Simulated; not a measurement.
# CH8BNSi: vertical spin-state energies

Which spin state of CH8BNSi lies lowest at this geometry? A script is to give vertical spin-state energies; the system is CH8BNSi.

Computed with the Python package of the program. Level of theory: PBE0/cc-pVDZ.

### Step 1. Starting point

Bond lengths: B1–N2 1.520 Å, N2–C3 1.494 Å, N2–Si4 1.820 Å, B1–H5 1.129 Å, B1–H6 1.254 Å, C3–H7 1.117 Å, C3–H8 1.096 Å, C3–H9 1.069 Å, Si4–H10 1.501 Å, Si4–H11 1.386 Å, Si4–H12 1.479 Å. Angles (14 of 18 angles, heavy atoms first): B1–N2–C3 112.3°, B1–N2–Si4 105.8°, C3–N2–Si4 111.5°, N2–B1–H5 123.6°, N2–B1–H6 118.2°, N2–C3–H7 106.4°, N2–C3–H8 109.0°, N2–C3–H9 109.1°, N2–Si4–H10 105.7°, N2–Si4–H11 111.5°, N2–Si4–H12 107.7°, H5–B1–H6 117.9°, H7–C3–H8 111.2°, H7–C3–H9 106.3°.

Input file ch8bnsi.xyz:

```xyz
12

B     0.89550    0.94060    0.92890
N     0.20310   -0.34050    0.49350
C    -1.28280   -0.25510    0.62890
Si    0.69970   -0.60790   -1.23700
H     1.63190    0.99420    1.78340
H     0.54690    2.01610    0.38590
H    -1.49130   -0.08280    1.71260
H    -1.64890    0.57750    0.01660
H    -1.71160   -1.20430    0.38720
H     0.03240   -1.88470   -1.65910
H     2.07680   -0.69710   -1.36180
H     0.12520    0.48880   -2.04530
```

### Step 2. The code

Contents of spin.py:

```python
"""Gap between spin states of CH8BNSi at one geometry."""

from dataclasses import dataclass

import dft as az


@dataclass(frozen=True)
class RunConfig:
    basis_set: str = "cc-pVDZ"
    functional: str = "PBE0"


settings = RunConfig()

ch8bnsi = az.Crystal.molecule_from_extxyz("ch8bnsi.xyz")

calc = (
    ch8bnsi.calculation()
    .basis(gaussian=settings.basis_set)
    .functional(settings.functional)
)
found = {}
for unpaired in [0, 2]:
    report = calc.spin("collinear", total=unpaired).run().report
    s = unpaired / 2
    found[unpaired] = report["free_energy_ev"]
    print(f"2S+1 = {unpaired + 1}: E = {found[unpaired]:.5f} eV, <S^2> = {abs(report['mean_field']['state']['spin_squared']):.3f} (pure state {s * (s + 1):.2f})")
lowest = min(found, key=found.get)
for unpaired, e in found.items():
    print(f"multiplicity {unpaired + 1}: {23.060548 * (e - found[lowest]):.1f} kcal/mol above the lowest")
```

### Step 3. What the engine is handed

The engine receives this input (first run):

```yaml
crystal:
  periodic: [false, false, false]
  atoms:
    - { symbol: B, position_ang: [0.8955, 0.9406, 0.9289] }
    - { symbol: "N", position_ang: [0.2031, -0.3405, 0.4935] }
    - { symbol: C, position_ang: [-1.2828, -0.2551, 0.6289] }
    - { symbol: Si, position_ang: [0.6997, -0.6079, -1.237] }
    - { symbol: H, position_ang: [1.6319, 0.9942, 1.7834] }
    - { symbol: H, position_ang: [0.5469, 2.0161, 0.3859] }
    - { symbol: H, position_ang: [-1.4913, -0.0828, 1.7126] }
    - { symbol: H, position_ang: [-1.6489, 0.5775, 0.0166] }
    - { symbol: H, position_ang: [-1.7116, -1.2043, 0.3872] }
    - { symbol: H, position_ang: [0.0324, -1.8847, -1.6591] }
    - { symbol: H, position_ang: [2.0768, -0.6971, -1.3618] }
    - { symbol: H, position_ang: [0.1252, 0.4888, -2.0453] }
basis:
  gaussian:
    orbitals: cc-pVDZ
hamiltonian:
  xc: pbe0
magnetization:
  spin_polarized: true
  initial_magnetization: 0.0
```

### Step 4. The run

Run with:

```sh
$ python spin.py
```

Standard output:

```text
2S+1 = 1: E = -11202.85550 eV, <S^2> = 0.000 (pure state 0.00)
2S+1 = 3: E = -11199.91768 eV, <S^2> = 2.006 (pure state 2.00)
multiplicity 1: 0.0 kcal/mol above the lowest
multiplicity 3: 67.7 kcal/mol above the lowest
```

Run time: 14 s. Hardware: 1 thread of Arm Neoverse V1, shared host; peak memory 0.31 GiB.

### Step 5. Inputs of later runs

The engine's inputs for the other runs:

Run 2, against run 1:

```diff
@@ -23 +23 @@
-  initial_magnetization: 0.0
+  initial_magnetization: 2.0
```

### Step 6. The engine's runs

The 2 runs, in the order started:

```
run  2S+1  energy from run 1 (eV)  <S²>  SCF cycles  CPU time (s)
  1     1                  0.0000  0.00          18           6.5
  2     3                  2.9378  2.01          21           7.1
```

### Step 7. Results

| quantity | value |
| --- | --- |
| runs compared | 2 |
| lowest | run 1 (2S+1 = 1) |
| next above it by | 2.938 eV |

**Reading.** In order: multiplicity 1 (+0.00 eV) and multiplicity 3 (+2.94 eV), all at the one geometry. The geometry is a force-field or estimated start, not a minimum of this method, and the basis set is short of its limit. All parts are taken at fixed geometry, without zero-point energy.
